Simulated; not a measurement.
# C3H6BF: energies of removing a hydrogen in Python

Wanted for C3H6BF: energies of removing a hydrogen.

Program: the Python package of the program. Level of theory: PBE0/def2-SVPD. These are calculated values, not measurements.

### 1 The structure

Bond lengths: C1–C2 1.511 Å, C2–B3 1.586 Å, C2–C4 1.503 Å, B3–C4 1.557 Å, C4–F5 1.374 Å, C1–H6 1.163 Å, C1–H7 1.067 Å, C1–H8 1.111 Å, C2–H9 1.098 Å, B3–H10 1.232 Å, C4–H11 1.149 Å. Angles (14 of 21 angles, heavy atoms first): C1–C2–B3 112.5°, C1–C2–C4 115.2°, B3–C2–C4 60.4°, C2–B3–C4 57.1°, C2–C4–B3 62.4°, C2–C4–F5 113.5°, B3–C4–F5 117.0°, C1–C2–H9 121.1°, B3–C2–H9 114.8°, C4–C2–H9 117.7°, C2–C1–H6 107.5°, C2–C1–H7 116.0°, C2–C1–H8 106.6°, C2–B3–H10 148.3°.

No structure file is read: the coordinates are typed or built in the script.

### 2 The code

Input file bde_c3h6bf.py:

```python
import dft as az

SETTINGS = {
    "basis_set": "def2-SVPD",
    "functional": "pbe0",
}


def energy(molecule, charge=0, unpaired=0):
    calc = (
        molecule.calculation()
        .basis(gaussian=SETTINGS["basis_set"])
        .functional(SETTINGS["functional"])
    )
    if charge:
        calc = calc.charge(charge)
    if unpaired:
        calc = calc.spin("collinear", total=unpaired)
    report = calc.run(threads=1).report
    if report["published_state_doubts"]:
        print("  doubts:", report["published_state_doubts"])
    return report["free_energy_ev"]

def without(molecule, index):
    rest = az.Crystal.molecule()
    for i, site in enumerate(molecule.cartesian_sites):
        if i != index:
            rest = rest.atom(site.symbol, site.position_ang)
    return rest


def main() -> None:
    geometry_ang = [
        ("C", (-1.1113, 0.0825, 0.73)),
        ("C", (-0.1139, 0.4643, -0.3394)),
        ("B", (1.3878, 0.318, 0.1498)),
        ("C", (0.7292, -0.6659, -0.8606)),
        ("F", (1.0744, -0.5263, -2.1832)),
        ("H", (-1.3665, 1.0458, 1.3291)),
        ("H", (-0.8077, -0.6915, 1.3986)),
        ("H", (-2.0604, -0.1626, 0.2062)),
        ("H", (-0.2992, 1.314, -1.009)),
        ("H", (2.2151, 0.4583, 1.0513)),
        ("H", (0.418, -1.6937, -0.4522)),
    ]
    geometry = az.Crystal.molecule()
    for symbol, xyz in geometry_ang:
        geometry = geometry.atom(symbol, xyz)

    whole = energy(geometry, 0)
    hydrogen = energy(az.Crystal.molecule().atom("H", (0, 0, 0)), 0, 1)
    print(f"E(molecule) = {whole:.5f} eV, E(H) = {hydrogen:.5f} eV")
    for index in [7, 8, 9]:
        radical = energy(without(geometry, index), 0, 1)
        print(f"H{index}: homolysis {(radical + hydrogen - whole):.3f} eV")


if __name__ == "__main__":
    main()
```

### 3 The input behind the calls

The package turns the script's settings into the engine's input (first run):

```yaml
crystal:
  periodic: [false, false, false]
  atoms:
    - { symbol: C, position_ang: [-1.1113, 0.0825, 0.73] }
    - { symbol: C, position_ang: [-0.1139, 0.4643, -0.3394] }
    - { symbol: B, position_ang: [1.3878, 0.318, 0.1498] }
    - { symbol: C, position_ang: [0.7292, -0.6659, -0.8606] }
    - { symbol: F, position_ang: [1.0744, -0.5263, -2.1832] }
    - { symbol: H, position_ang: [-1.3665, 1.0458, 1.3291] }
    - { symbol: H, position_ang: [-0.8077, -0.6915, 1.3986] }
    - { symbol: H, position_ang: [-2.0604, -0.1626, 0.2062] }
    - { symbol: H, position_ang: [-0.2992, 1.314, -1.009] }
    - { symbol: H, position_ang: [2.2151, 0.4583, 1.0513] }
    - { symbol: H, position_ang: [0.418, -1.6937, -0.4522] }
basis:
  gaussian:
    orbitals: def2-SVPD
hamiltonian:
  xc: pbe0
```

### 4 Running it

On the command line:

```sh
$ python bde_c3h6bf.py
```

The log of the run:

```text
E(molecule) = -6587.43822 eV, E(H) = -13.61361 eV
H7: homolysis 4.455 eV
H8: homolysis 4.647 eV
H9: homolysis 4.542 eV
```

Run time: 34 s. Hardware: 1 thread of Arm Neoverse V1, shared host; peak memory 0.4 GiB.

### 5 What changed from run to run

The engine's inputs for some of the other runs:

Run 2, against run 1:

```diff
@@ -4,11 +4 @@
-    - { symbol: C, position_ang: [-1.1113, 0.0825, 0.73] }
-    - { symbol: C, position_ang: [-0.1139, 0.4643, -0.3394] }
-    - { symbol: B, position_ang: [1.3878, 0.318, 0.1498] }
-    - { symbol: C, position_ang: [0.7292, -0.6659, -0.8606] }
-    - { symbol: F, position_ang: [1.0744, -0.5263, -2.1832] }
-    - { symbol: H, position_ang: [-1.3665, 1.0458, 1.3291] }
-    - { symbol: H, position_ang: [-0.8077, -0.6915, 1.3986] }
-    - { symbol: H, position_ang: [-2.0604, -0.1626, 0.2062] }
-    - { symbol: H, position_ang: [-0.2992, 1.314, -1.009] }
-    - { symbol: H, position_ang: [2.2151, 0.4583, 1.0513] }
-    - { symbol: H, position_ang: [0.418, -1.6937, -0.4522] }
+    - { symbol: H, position_ang: [0.0, 0.0, 0.0] }
@@ -19,0 +10,3 @@
+magnetization:
+  spin_polarized: true
+  initial_magnetization: 1.0
```

Run 3, against run 1:

```diff
@@ -11 +10,0 @@
-    - { symbol: H, position_ang: [-2.0604, -0.1626, 0.2062] }
@@ -19,0 +19,3 @@
+magnetization:
+  spin_polarized: true
+  initial_magnetization: 1.0
```

Run 4, against run 1:

```diff
@@ -12 +11,0 @@
-    - { symbol: H, position_ang: [-0.2992, 1.314, -1.009] }
@@ -19,0 +19,3 @@
+magnetization:
+  spin_polarized: true
+  initial_magnetization: 1.0
```

### 6 What the script built

Run 5 starts from these 10 atoms:

```xyz
10

C    -1.111    0.083    0.730
C    -0.114    0.464   -0.339
B     1.388    0.318    0.150
C     0.729   -0.666   -0.861
F     1.074   -0.526   -2.183
H    -1.367    1.046    1.329
H    -0.808   -0.692    1.399
H    -2.060   -0.163    0.206
H    -0.299    1.314   -1.009
H     0.418   -1.694   -0.452
```

Lines on the test bed's own set-up are left out of the output.

### 7 The runs side by side

The 5 runs, in the order started:

| run | system | unpaired or total moment | energy (eV) | <S²> | SCF cycles | CPU time (s) |
| --- | --- | --- | --- | --- | --- | --- |
| 1 | C3H6BF | not set | -6587.4382 | 0.00 | 17 | 4.5 |
| 2 | H | 1 | -13.6136 | 0.75 | 7 | 0.04 |
| 3 | C3H5BF | 1 | -6569.3693 | 0.78 | 21 | 8.8 |
| 4 | C3H5BF | 1 | -6569.1773 | 0.78 | 27 | 10 |
| 5 | C3H5BF | 1 | -6569.2827 | 0.75 | 21 | 9.4 |

Totals carry meaning only in balanced differences at one level of theory.

### 8 What came out

```
                                              quantity                          value
weakest bond to hydrogen among those tried (homolysis)  H7 (counted from 0), 4.455 eV
                                         runs compared                              5
```

**Reading.** The fragments aren't relaxed and zero-point energy is left out, so these aren't bond dissociation enthalpies. All 5 runs converged, in 7 to 27 cycles. The geometry is a force-field or estimated start, not a minimum of this method, and the basis set is short of its limit. All parts are taken at fixed geometry, without zero-point energy.
